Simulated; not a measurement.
# BaTiO3: a point defect seen from the nuclei (Cl on an O site)

Aim: the field gradients at and around a point defect: Cl on an O site in BaTiO3, cell charge +1. The cell is a supercell built from a refined structure from the COD. Planned: a single point, then a relaxation, then a check of ecutwfc with hubbard.

Program: an electronic-structure code. Level of theory: DFT, PBE, plane-wave PAW, default files, scalar-relativistic, as far as a step names no other. These are calculated values, not measurements.

## (1) Starting point

The structure is tetragonal, space group I4/mmm (No. 139). The conventional cell has a = 8.012 Å, b = 8.012 Å, c = 8.012 Å, α = 90.00°, β = 90.00°, γ = 90.00°. Ba (site symmetry m2m) has 1 Cl at 2.83 Å and 11 O at 2.83 Å as nearest neighbours. Ti (site symmetry 4mm) has 1 Cl at 2.00 Å and 5 O at 2.00 Å as nearest neighbours. Around Ti (site symmetry -4m2) lie 6 O at 2.00 Å. Around Cl (site symmetry 4/mmm) lie 2 Ti at 2.00 Å and 4 Ba at 2.83 Å. Around O (site symmetry mmm) lie 2 Ti at 2.00 Å and 4 Ba at 2.83 Å. Around O (site symmetry 4/mmm) lie 2 Ti at 2.00 Å and 4 Ba at 2.83 Å. O (site symmetry m) has 2 Ti at 2.00 Å and 4 Ba at 2.83 Å as nearest neighbours.

As a file:

```cif
data_structure
_symmetry_space_group_name_H-M 'P 1'
_symmetry_Int_Tables_number 1
_cell_length_a 6.9386
_cell_length_b 6.9386
_cell_length_c 6.9386
_cell_angle_alpha 109.471
_cell_angle_beta 109.471
_cell_angle_gamma 109.471
_cell_volume 257.15
loop_
_atom_site_label
_atom_site_type_symbol
_atom_site_fract_x
_atom_site_fract_y
_atom_site_fract_z
_atom_site_occupancy
Ba1 Ba 0.50000 0.50000 0.50000 1
Ba2 Ba 0.00000 0.00000 0.50000 1
Ba3 Ba 0.00000 0.50000 0.00000 1
Ba4 Ba 0.50000 0.00000 0.00000 1
Ti1 Ti 0.00000 0.00000 0.00000 1
Ti2 Ti 0.50000 0.50000 0.00000 1
Ti3 Ti 0.50000 0.00000 0.50000 1
Ti4 Ti 0.00000 0.50000 0.50000 1
Cl1 Cl 0.00000 0.25000 0.25000 1
O1 O 0.50000 0.75000 0.25000 1
O2 O 0.50000 0.25000 0.75000 1
O3 O 0.00000 0.75000 0.75000 1
O4 O 0.25000 0.00000 0.25000 1
O5 O 0.75000 0.50000 0.25000 1
O6 O 0.75000 0.00000 0.75000 1
O7 O 0.25000 0.50000 0.75000 1
O8 O 0.25000 0.25000 0.00000 1
O9 O 0.75000 0.75000 0.00000 1
O10 O 0.75000 0.25000 0.50000 1
O11 O 0.25000 0.75000 0.50000 1
```

Atom 9 of the input is the impurity.

## (2) Single point at the given positions

input.yaml

```yaml
crystal:
  lattice:
    - [-4.006, 4.006, 4.006]
    - [4.006, -4.006, 4.006]
    - [4.006, 4.006, -4.006]
  atoms:
    - { symbol: Ba, position: [0.5, 0.5, 0.5] }
    - { symbol: Ba, position: [0.0, 0.0, 0.5] }
    - { symbol: Ba, position: [0.0, 0.5, 0.0] }
    - { symbol: Ba, position: [0.5, 0.0, 0.0] }
    - { symbol: Ti, position: [0.0, 0.0, 0.0] }
    - { symbol: Ti, position: [0.5, 0.5, 0.0] }
    - { symbol: Ti, position: [0.5, 0.0, 0.5] }
    - { symbol: Ti, position: [0.0, 0.5, 0.5] }
    - { symbol: Cl, position: [0.0, 0.25, 0.25] }
    - { symbol: O, position: [0.5, 0.75, 0.25] }
    - { symbol: O, position: [0.5, 0.25, 0.75] }
    - { symbol: O, position: [0.0, 0.75, 0.75] }
    - { symbol: O, position: [0.25, 0.0, 0.25] }
    - { symbol: O, position: [0.75, 0.5, 0.25] }
    - { symbol: O, position: [0.75, 0.0, 0.75] }
    - { symbol: O, position: [0.25, 0.5, 0.75] }
    - { symbol: O, position: [0.25, 0.25, 0.0] }
    - { symbol: O, position: [0.75, 0.75, 0.0] }
    - { symbol: O, position: [0.75, 0.25, 0.5] }
    - { symbol: O, position: [0.25, 0.75, 0.5] }
total_charge: 1
kpoints:
  mp_grid: { grid: [3, 3, 3] }
scf:
  occupations: { method: fermi_dirac, width: 0.01 }
hamiltonian:
  xc: pbe
  pseudopotentials: { kind: paw }
output:
  forces: true
  stress: true
  populations: true
  efg:
    quadrupole_moments_barn: { Ba: 0.236, Ti: 0.247, Cl: -0.08112, O: -0.02558 }
    contact_densities: true
```

Run with:

```sh
> dft run input.yaml --threads 1 --pin off --max-ram 3072MiB --backend cpu --events-out ev --progress --plain --runs-dir out
```

The log of the run:

```text
Warning: RAYON_NUM_THREADS=1 ignored (pool sized by the plan → 1); use --threads N
Ba: output.efg is read without spin–orbit coupling, which moves field gradients at and beside such atoms by some per cent and up to a factor of two; PAW files take it under magnetization.noncollinear and magnetization.spin_orbit
Engine: dft, aarch64-unknown-linux-gnu
Pseudopotentials: kind: paw
Pseudopotential: Ba, paw, valence charge 10, recommended cutoff 420 eV (normal), Ba.paw
Pseudopotential: Ti, paw, valence charge 12, recommended cutoff 420 eV (normal), Ti.paw
Pseudopotential: Cl, paw, valence charge 7, recommended cutoff 420 eV (normal), Cl.paw
Pseudopotential: O, paw, valence charge 6, recommended cutoff 420 eV (normal), O.paw
Functional definition: PBE
  parameter kappa = 0.804
  parameter beta = 0.06672455060314922
  exchange = pbe_x(kappa = kappa, mu = beta*pi^2/3)
  correlation = pbe_c(beta = beta)
Crystal: 20 atoms, lattice volume = 257.154 Å³
Basis set: ecut = 420 eV, 5017 PW (Γ), exchange–correlation on 96×96×96 points (8 copies of the dense FFT grid, shifted against one another)
Bands: 100, of which v1, the nominal top of the filled ones, is band 80 counted from 1 (79 counted from 0)
Symmetry: 16 space group operations
Space group: I4/mmm (ITA 139), of the structure as read, at distance tolerance 6.4e-5 Å
k-points: 6 of 27
Non-local potential: Ba, projectors of the file, l = 0: 3, l = 1: 2, l = 2: 2, l = 3: 2
Non-local potential: Ti, projectors of the file, l = 0: 3, l = 1: 2, l = 2: 3, l = 3: 1
Non-local potential: Cl, projectors of the file, l = 0: 2, l = 1: 2, l = 2: 2
Non-local potential: O, projectors of the file, l = 0: 2, l = 1: 2, l = 2: 1
PAW form: soft (Blöchl's): semilocal exchange-correlation on the pseudo side does not see the compensation charge
PAW one-centre angular grid: Ba, 194 points (default); XC on 64 Gauss nodes
PAW one-centre angular grid: Ti, 590 points (default); XC on 64 Gauss nodes
PAW one-centre angular grid: Cl, 110 points (default); XC on 64 Gauss nodes
PAW one-centre angular grid: O, 110 points (default); XC on 64 Gauss nodes
Initial density: superposition of atomic densities (neutral atoms scaled as one to the charged cell's electrons: chi_scale 0, normalization atom), corrected by the library's trained network
Initial wavefunctions: pseudopotential atomic-orbital guess
Functional: x = pbe(κ = 0.804, μ = 0.2195149727645171), c = pbe(β = 0.06672455060314922)
SCF iter   1: F=—  HF=-41159.008417 eV  |F-HF|=—  |Δ(HF+E_count)|=         —  Δρ=1.04e-2  dr2=2.21e-1  ethr=1.77e-3  ⟨swp⟩=5.8  Hψ=2463  notcnv=0  defer=7
preconditioner: auto → Resta (q_TF=auto, 2.521 Å⁻¹)  ε∞=6.1  [insulator: Δε(μ)=1.309 eV  Ē_g=11.656 eV  σ=0.010 eV  W_gap=1.00  n_scr=78 (ndim 8)  ℏωp=26.2 eV  f_vac=0.000  D(μ)=0.00/eV (n_scr^D=0)  ε∞_Penn≈6.1]
SCF iter   2: F=—  HF=-41158.950927 eV  |F-HF|=—  |Δ(HF+E_count)|=   5.75e-2  Δρ=3.80e-3  dr2=3.65e-2  ethr=1.38e-4  ⟨swp⟩=2.3  Hψ=915  notcnv=0  defer=83
SCF iter   3: F=—  HF=-41158.947540 eV  |F-HF|=—  |Δ(HF+E_count)|=   3.39e-3  Δρ=1.09e-3  dr2=3.37e-3  ethr=2.28e-5  ⟨swp⟩=2.8  Hψ=1052  notcnv=0  defer=83
SCF iter   4: F=—  HF=-41158.947601 eV  |F-HF|=—  |Δ(HF+E_count)|=   6.01e-5  Δρ=1.72e-4  dr2=8.33e-5  ethr=2.10e-6  ⟨swp⟩=2.2  Hψ=878  notcnv=0  defer=83
SCF iter   5: F=—  HF=-41158.947215 eV  |F-HF|=—  |Δ(HF+E_count)|=   3.86e-4  Δρ=4.51e-5  dr2=4.54e-6  ethr=5.21e-8  ⟨swp⟩=2.0  Hψ=1017  notcnv=0  defer=83
SCF iter   6: F=—  HF=-41158.947218 eV  |F-HF|=—  |Δ(HF+E_count)|=   2.84e-6  Δρ=1.05e-5  dr2=3.60e-7  ethr=2.84e-9  ⟨swp⟩=2.0  Hψ=1000  notcnv=0  defer=83
SCF iter   7: F=-41158.947218 eV  HF=-41158.947218 eV  |F-HF|=3.71e-10  |Δ(HF+E_count)|=   2.70e-7  Δρ=3.50e-6  dr2=2.99e-8  ethr=6.25e-11  ⟨swp⟩=12.2  Hψ=3189  notcnv=0
SCF 1 converged in 7 iterations: F = -41158.947218 eV  dr2 = 2.99e-8
SCF converged after 7 iterations
Free energy (F): -41158.947218 eV
Harris-Foulkes:  -41158.947218 eV  (|F-HF|=3.71e-10)
Internal energy: -41158.947218 eV  (E = F + TS)
E sigma→0 (E₀):  -41158.947218 eV
Fermi energy:    11.459142 eV
--- Per-component energies (eV) ---
  E_band       = -503.540468
  E_kinetic    = 3869.655146
  E_local      = -8157.590636  (includes V_loc(G=0)·N_el)
  E_nonlocal   = 794.805777
  E_hartree    = 3197.209865
  E_xc         = -1995.790021
  E_vxc        = -2208.377871  (∫ρ·V_xc dr)
  E_paw        = -27478.973385  (= ΣΔE_a)
  E_vpaw       = -1196.474171  (= ΣTr[D̂ρ^β])
  E_aug_tail   = 0.026940  (compensation charges beyond the density's cutoff)
  E_ewald      = -11388.290903
  E_smearing   = -0.000000  (= −TS)
  E_closure    = 0.000000  (closes the sum)
  E_deformation_potential = 22.091184  (in the stress; not in F)
  Σ components = -41158.947218   (vs F -41158.947218, Δ=0.00e0)
--- Forces (eV/Å), atoms counted from 1 ---
  atom   1  Ba     0.00000000     1.24215430     1.24215430
  atom   2  Ba     0.00000000     1.24215430    -1.24215430
  atom   3  Ba     0.00000000    -1.24215430     1.24215430
  atom   4  Ba     0.00000000    -1.24215430    -1.24215430
  atom   5  Ti    -9.95397503     0.00000000    -0.00000000
  atom   6  Ti     0.00000000    -0.00000000    -0.00000000
  atom   7  Ti     0.00000000     0.00000000    -0.00000000
  atom   8  Ti     9.95397503    -0.00000000    -0.00000000
  atom   9  Cl     0.00000000    -0.00000000     0.00000000
  atom  10  O      0.00000000     0.00000000     0.00000000
  atom  11  O      0.00000000     0.00000000     0.00000000
  atom  12  O      0.00000000     0.00000000     0.00000000
  atom  13  O      0.25420122    -0.36573108     0.00000000
  atom  14  O     -0.25420122     0.36573108     0.00000000
  atom  15  O      0.25420122     0.36573108     0.00000000
  atom  16  O     -0.25420122    -0.36573108    -0.00000000
  atom  17  O      0.25420122     0.00000000    -0.36573108
  atom  18  O      0.25420122     0.00000000     0.36573108
  atom  19  O     -0.25420122    -0.00000000     0.36573108
  atom  20  O     -0.25420122    -0.00000000    -0.36573108
  max |Σ_I F_I| component: 5.55e-16 eV/Å
--- Stress (GPa, compression-positive) ---
       27.057217      -0.000000       0.000000
       -0.000000      10.606022      -0.000000
        0.000000      -0.000000      10.606022
  P = ⅓ Tr σ = 16.0898 GPa (160.898 kbar)
--- PAW observables at the nuclei: V_zz in 10²¹ V/m², potentials from the cell's mean, atoms counted from 1 ---
  atom   1  Ba V_zz =    +3.431299   η = 0.2468   by run symmetry: allowed   C_q = +19.5806 MHz
            electrostatic potential = -9628.548121 V   contact ρ = 2065456.691934 e/Å³
  atom   2  Ba V_zz =    +3.431299   η = 0.2468   by run symmetry: allowed   C_q = +19.5806 MHz
            electrostatic potential = -9628.548121 V   contact ρ = 2065456.691934 e/Å³
  atom   3  Ba V_zz =    +3.431299   η = 0.2468   by run symmetry: allowed   C_q = +19.5806 MHz
            electrostatic potential = -9628.548121 V   contact ρ = 2065456.691934 e/Å³
  atom   4  Ba V_zz =    +3.431299   η = 0.2468   by run symmetry: allowed   C_q = +19.5806 MHz
            electrostatic potential = -9628.548121 V   contact ρ = 2065456.691934 e/Å³
  atom   5  Ti V_zz =    -0.695279   η = 0.0000   by run symmetry: allowed   C_q = -4.1525 MHz
            electrostatic potential = -2530.764380 V   contact ρ = 56791.068226 e/Å³
  atom   6  Ti V_zz =    -0.279337   η = 0.0000   by run symmetry: allowed   C_q = -1.6683 MHz
            electrostatic potential = -2530.619854 V   contact ρ = 56791.004123 e/Å³
  atom   7  Ti V_zz =    -0.279337   η = 0.0000   by run symmetry: allowed   C_q = -1.6683 MHz
            electrostatic potential = -2530.619854 V   contact ρ = 56791.004123 e/Å³
  atom   8  Ti V_zz =    -0.695279   η = 0.0000   by run symmetry: allowed   C_q = -4.1525 MHz
            electrostatic potential = -2530.764380 V   contact ρ = 56791.068226 e/Å³
  atom   9  Cl V_zz =    +0.759421   η = 0.0000   by run symmetry: allowed   C_q = -1.4896 MHz
            electrostatic potential = -1781.064602 V   contact ρ = 24093.999075 e/Å³
  atom  10  O  V_zz =    +2.491127   η = 0.1585   by run symmetry: allowed   C_q = -1.5408 MHz
            electrostatic potential = -628.648639 V   contact ρ = 2157.579402 e/Å³
  atom  11  O  V_zz =    +2.491127   η = 0.1585   by run symmetry: allowed   C_q = -1.5408 MHz
            electrostatic potential = -628.648639 V   contact ρ = 2157.579402 e/Å³
  atom  12  O  V_zz =    +2.823183   η = 0.0000   by run symmetry: allowed   C_q = -1.7462 MHz
            electrostatic potential = -628.601308 V   contact ρ = 2157.763381 e/Å³
  atom  13  O  V_zz =    +2.674440   η = 0.4710   by run symmetry: allowed   C_q = -1.6542 MHz
            electrostatic potential = -628.516592 V   contact ρ = 2157.613982 e/Å³
  atom  14  O  V_zz =    +2.674440   η = 0.4710   by run symmetry: allowed   C_q = -1.6542 MHz
            electrostatic potential = -628.516592 V   contact ρ = 2157.613982 e/Å³
  atom  15  O  V_zz =    +2.674440   η = 0.4710   by run symmetry: allowed   C_q = -1.6542 MHz
            electrostatic potential = -628.516592 V   contact ρ = 2157.613982 e/Å³
  atom  16  O  V_zz =    +2.674440   η = 0.4710   by run symmetry: allowed   C_q = -1.6542 MHz
            electrostatic potential = -628.516592 V   contact ρ = 2157.613982 e/Å³
  atom  17  O  V_zz =    +2.674440   η = 0.4710   by run symmetry: allowed   C_q = -1.6542 MHz
            electrostatic potential = -628.516592 V   contact ρ = 2157.613982 e/Å³
  atom  18  O  V_zz =    +2.674440   η = 0.4710   by run symmetry: allowed   C_q = -1.6542 MHz
            electrostatic potential = -628.516592 V   contact ρ = 2157.613982 e/Å³
  atom  19  O  V_zz =    +2.674440   η = 0.4710   by run symmetry: allowed   C_q = -1.6542 MHz
            electrostatic potential = -628.516592 V   contact ρ = 2157.613982 e/Å³
  atom  20  O  V_zz =    +2.674440   η = 0.4710   by run symmetry: allowed   C_q = -1.6542 MHz
            electrostatic potential = -628.516592 V   contact ρ = 2157.613982 e/Å³
--- Band table (eV; the first three rows and the last of 6) ---
  k-point 0: bands = ["-45.8497", "-45.8476", "-45.7175", "-45.7167", "-22.5097", "-22.4297", "-22.0339", "-22.0339", "-22.0324", "-22.0324", "-21.9704", "-21.9527", "-21.9527", "-21.9495", "-21.9495", "-21.9217", "-13.8108", "-13.5961", "-13.5961", "-13.5889", "-6.6453", "-5.8892", "-5.7179", "-5.7015", "-5.4209", "-5.3922", "-5.3333", "-5.3333", "-5.3163", "-5.3163", "-5.2800", "-5.1808", "0.5278", "0.5278", "0.9999", "1.0208", "1.0214", "1.0214", "1.0250", "1.0437", "1.0437", "1.1886", "1.4457", "1.4481", "4.1218", "5.2315", "5.2315", "6.5193", "6.5881", "6.7688", "6.8616", "6.9588", "7.0429", "7.5285", "7.5285", "7.9716", "7.9716", "8.1527", "8.2274", "8.2688", "8.5245", "8.5245", "9.0065", "9.0696", "9.0696", "9.3548", "9.3548", "9.6335", "9.8971", "9.9102", "9.9102", "9.9192", "9.9873", "9.9873", "10.5943", "10.5943", "10.6513", "10.7558", "10.7632", "10.7632", "12.1244", "12.1244", "12.5503", "14.0506", "14.1367", "14.1367", "14.2242", "14.2242", "14.3102", "14.3774", "14.6884", "14.6884", "14.7499", "14.7523", "15.3778", "15.3832", "15.5455", "15.6095", "16.1670", "18.1588"]
  k-point 1: bands = ["-45.8494", "-45.8479", "-45.7173", "-45.7169", "-22.4953", "-22.4446", "-22.0338", "-22.0328", "-22.0276", "-22.0267", "-21.9584", "-21.9583", "-21.9565", "-21.9520", "-21.9503", "-21.9340", "-13.7500", "-13.6410", "-13.5994", "-13.5907", "-6.6676", "-5.9727", "-5.8621", "-5.7095", "-5.4712", "-5.3626", "-5.3040", "-5.2519", "-5.2457", "-5.2423", "-5.2235", "-5.1685", "0.4412", "0.4661", "0.7808", "0.9416", "1.0134", "1.0216", "1.0305", "1.0746", "1.2046", "1.2237", "1.2372", "1.2946", "4.3766", "5.5345", "5.6094", "6.6832", "6.7395", "7.1147", "7.2708", "7.3741", "7.4212", "7.6962", "7.7291", "7.8024", "8.0483", "8.1766", "8.3039", "8.3240", "8.4235", "8.4310", "8.4640", "8.6146", "8.8090", "9.0266", "9.4160", "9.4224", "9.4460", "9.7126", "9.7998", "9.8346", "9.8698", "9.9580", "10.0182", "10.2173", "10.3016", "10.4720", "10.5189", "10.5689", "12.6951", "12.9000", "13.1137", "13.7570", "13.8475", "13.9781", "14.0781", "14.2954", "14.3087", "14.4602", "14.5346", "14.6354", "14.8506", "15.3650", "15.5438", "16.1611", "16.2796", "16.3254", "17.0890", "17.6140"]
  k-point 2: bands = ["-45.8494", "-45.8479", "-45.7173", "-45.7169", "-22.4954", "-22.4446", "-22.0286", "-22.0281", "-22.0262", "-22.0259", "-21.9585", "-21.9581", "-21.9576", "-21.9572", "-21.9568", "-21.9339", "-13.6787", "-13.6608", "-13.6569", "-13.5794", "-6.7183", "-5.9879", "-5.9294", "-5.6471", "-5.4552", "-5.3265", "-5.2776", "-5.2765", "-5.2429", "-5.2319", "-5.2184", "-5.1342", "0.2182", "0.4286", "0.7000", "0.8875", "0.9169", "0.9987", "1.0484", "1.0663", "1.0716", "1.3558", "1.4279", "1.4522", "4.3698", "5.6211", "5.6481", "7.0421", "7.1129", "7.2635", "7.3464", "7.3606", "7.6274", "7.7707", "7.8765", "7.9775", "8.0390", "8.0506", "8.1990", "8.2531", "8.3342", "8.4298", "8.4558", "8.5024", "8.5538", "8.9246", "8.9469", "9.0955", "9.4592", "9.6238", "9.9163", "9.9433", "9.9650", "10.0015", "10.0158", "10.1124", "10.1246", "10.2748", "10.2752", "10.4662", "12.9575", "12.9999", "13.4834", "13.8170", "13.8396", "13.9633", "13.9818", "13.9979", "14.1066", "14.4265", "14.4530", "14.5208", "15.1332", "15.8100", "15.8431", "16.6308", "16.8959", "16.9676", "17.1144", "17.5179"]
  k-point 5: bands = ["-45.8494", "-45.8479", "-45.7173", "-45.7169", "-22.4955", "-22.4445", "-22.0353", "-22.0353", "-22.0315", "-22.0315", "-21.9586", "-21.9512", "-21.9512", "-21.9511", "-21.9511", "-21.9339", "-13.7182", "-13.6535", "-13.6535", "-13.5399", "-6.8244", "-6.1919", "-6.0918", "-5.6038", "-5.3662", "-5.2496", "-5.2283", "-5.1992", "-5.1992", "-5.1449", "-5.1449", "-5.0947", "0.1031", "0.1031", "0.5844", "1.0315", "1.0408", "1.0408", "1.1610", "1.1610", "1.2876", "1.2932", "1.3324", "1.3468", "4.3688", "5.6912", "5.6912", "6.5355", "6.7704", "6.7880", "6.9758", "7.4128", "7.7028", "7.9764", "7.9764", "8.0187", "8.1253", "8.2226", "8.2226", "8.3288", "8.3288", "8.7658", "8.8275", "8.8690", "8.8690", "8.9946", "9.2246", "9.2326", "9.2326", "9.6449", "9.6449", "9.6521", "9.7775", "9.8473", "9.8473", "10.2311", "10.2311", "10.4611", "10.4611", "10.7932", "12.6837", "12.7490", "12.7490", "13.7852", "13.7852", "14.2037", "14.2037", "14.2683", "14.3623", "14.6855", "14.7099", "14.7099", "14.7614", "14.9383", "15.2093", "16.1812", "16.8170", "16.8202", "17.1483", "17.6273"]
--- Löwdin populations: 20 sites ---
  site symbol       q [e]
     0     Ba      8.2201
     1     Ba      8.2201
     2     Ba      8.2201
     3     Ba      8.2201
     4     Ti     10.9086
     5     Ti     10.7347
     6     Ti     10.7347
     7     Ti     10.9086
     8     Cl      7.0501
     9      O      6.8539
    10      O      6.8539
    11      O      6.8211
    12      O      6.8535
    13      O      6.8535
    14      O      6.8535
    15      O      6.8535
    16      O      6.8535
    17      O      6.8535
    18      O      6.8535
    19      O      6.8535
  spilling = 0.008912 (of n_electrons = 160.000000)
```

It took 21 s on 1 thread of Arm Neoverse V1, shared host; peak memory 0.71 GiB.

The run ends with gap on the mesh 1.33 eV, largest force 9.954 eV/Å, pressure 16.1 GPa.

Site by site (atoms counted from 1):

| site | atoms | distance from the defect (Å) | V_zz (10²¹ V/m²) | η | C_Q (MHz) |
| --- | --- | --- | --- | --- | --- |
| Cl | 9 | 0.00 | 0.76 | 0.00 | -1.49 (³⁵Cl) |
| Ti5 | 5, 8 | 2.00 | -0.70 | 0.00 | -4.15 (⁴⁹Ti) |
| Ba | 1, 2, 3, 4 | 2.83 | 3.43 | 0.25 | 19.6 (¹³⁷Ba) |
| O13 | 13, 14, 15, 16, … | 2.83 | 2.67 | 0.47 | -1.65 (¹⁷O) |
| O10 | 10, 11 | 4.01 | 2.49 | 0.16 | -1.54 (¹⁷O) |
| O12 | 12 | 4.01 | 2.82 | 0.00 | -1.75 (¹⁷O) |
| Ti6 | 6, 7 | 4.48 | -0.28 | 0.00 | -1.67 (⁴⁹Ti) |

V_zz is the principal component of the electric field gradient with the largest magnitude, η = (V_xx − V_yy)/V_zz and C_Q = eQV_zz/h. Quadrupole moments are those of Pyykkö's year-2017 table.

Direction of the V_zz axis (Cartesian unit vector):

| site | atom | x | y | z |
| --- | --- | --- | --- | --- |
| Ba | 1 | 0.00 | 0.71 | 0.71 |
| Ti5 | 5 | 1.00 | 0.00 | 0.00 |
| Ti6 | 6 | 1.00 | 0.00 | 0.00 |
| Cl | 9 | 1.00 | 0.00 | 0.00 |
| O10 | 10 | 1.00 | 0.00 | 0.00 |
| O12 | 12 | 1.00 | 0.00 | 0.00 |
| O13 | 13 | -0.25 | 0.97 | 0.00 |

(Continued in part 2 of 3.)
